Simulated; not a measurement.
Program: an electronic-structure code.

input.yaml

```yaml
crystal:
  lattice:
    - [6.982643, 0.0, 0.0]
    - [-3.491321, 6.047146, 0.0]
    - [0.0, 0.0, 7.294534]
  atoms:
    - { symbol: Be, position: [0.01397162, -0.04888298, 0.03164812] }
    - { symbol: Be, position: [0.15598692, 0.23958147, 0.30917881] }
    - { symbol: Be, position: [0.00742725, 0.00590964, 0.52028606] }
    - { symbol: Be, position: [0.15523659, 0.1702742, 0.83687814] }
    - { symbol: Be, position: [-0.04305597, 0.26800677, 0.03971897] }
    - { symbol: Be, position: [0.08314454, 0.58063103, 0.18993403] }
    - { symbol: Be, position: [0.03924601, 0.30374734, 0.57240329] }
    - { symbol: Be, position: [-0.03836222, 0.46877459, 0.69592526] }
    - { symbol: Be, position: [0.01732711, 0.68735433, -0.04867076] }
    - { symbol: Be, position: [0.20500452, 0.93765647, 0.22236117] }
    - { symbol: Be, position: [0.04827941, 0.65758376, 0.43862798] }
    - { symbol: Be, position: [0.11447312, 0.85998414, 0.73043634] }
    - { symbol: Be, position: [0.32297712, -0.02663559, -0.01104212] }
    - { symbol: Be, position: [0.48609258, 0.2055988, 0.2432086] }
    - { symbol: Be, position: [0.28852342, -0.07282418, 0.51274059] }
    - { symbol: Be, position: [0.41539903, 0.08939377, 0.75648021] }
    - { symbol: Be, position: [0.36839044, 0.4506833, -0.01289842] }
    - { symbol: Be, position: [0.54570453, 0.55984422, 0.29109392] }
    - { symbol: Be, position: [0.35450114, 0.29132325, 0.51230627] }
    - { symbol: Be, position: [0.33863594, 0.43308828, 0.70122604] }
    - { symbol: Be, position: [0.23922594, 0.6426523, -0.10483269] }
    - { symbol: Be, position: [0.50476766, 0.94331897, 0.19954719] }
    - { symbol: Be, position: [0.3011624, 0.62553851, 0.56006589] }
    - { symbol: Be, position: [0.55454272, 0.8585775, 0.74957397] }
    - { symbol: Be, position: [0.68499665, -0.10811748, 0.02646747] }
    - { symbol: Be, position: [0.85388163, 0.26084853, 0.30313088] }
    - { symbol: Be, position: [0.66589505, -0.03020086, 0.5017187] }
    - { symbol: Be, position: [0.74972278, 0.19250118, 0.77748885] }
    - { symbol: Be, position: [0.75030736, 0.39674908, 0.09791648] }
    - { symbol: Be, position: [0.89655391, 0.66593092, 0.23014407] }
    - { symbol: Be, position: [0.66860809, 0.34027124, 0.46247665] }
    - { symbol: Be, position: [0.63107832, 0.42981769, 0.77223729] }
    - { symbol: Be, position: [0.68575946, 0.60917987, 0.01672796] }
    - { symbol: Be, position: [0.78328635, 0.94105663, 0.26823185] }
    - { symbol: Be, position: [0.66136894, 0.68222727, 0.50047527] }
    - { symbol: Be, position: [0.84489444, 0.97335251, 0.71712673] }
basis:
  ecutwfc: 420.0
kpoints:
  mp_grid: { grid: [2, 2, 2] }
hamiltonian:
  xc: pbe
scf:
  occupations: { method: fermi_dirac, width: 0.36 }
  lower_state_search: "off"
  max_iter: 89
md:
  timestep: 0.75
  n_steps: 25
  ensemble: nvt_langevin
  initial_velocities: maxwell_boltzmann
  seed: 561345
  friction: 0.02
```

Run as:

```bash
$ dft run input.yaml --threads 1 --pin off --max-ram 3072MiB --backend cpu --events-out ev --progress --plain --runs-dir out
```

What happens when this is run?

The program refused the input.

```
Error: invalid value for `md.temperature`: is required — the nvt_* ensembles, npt_langevin and the maxwell_boltzmann velocity draw need a target temperature in K
```

Timing: the PBE dynamics run behind this (36 atoms in its input) lasted 0.03 s of wall time on one thread of Arm Neoverse V1. The host was shared with other jobs. The program was a development build.
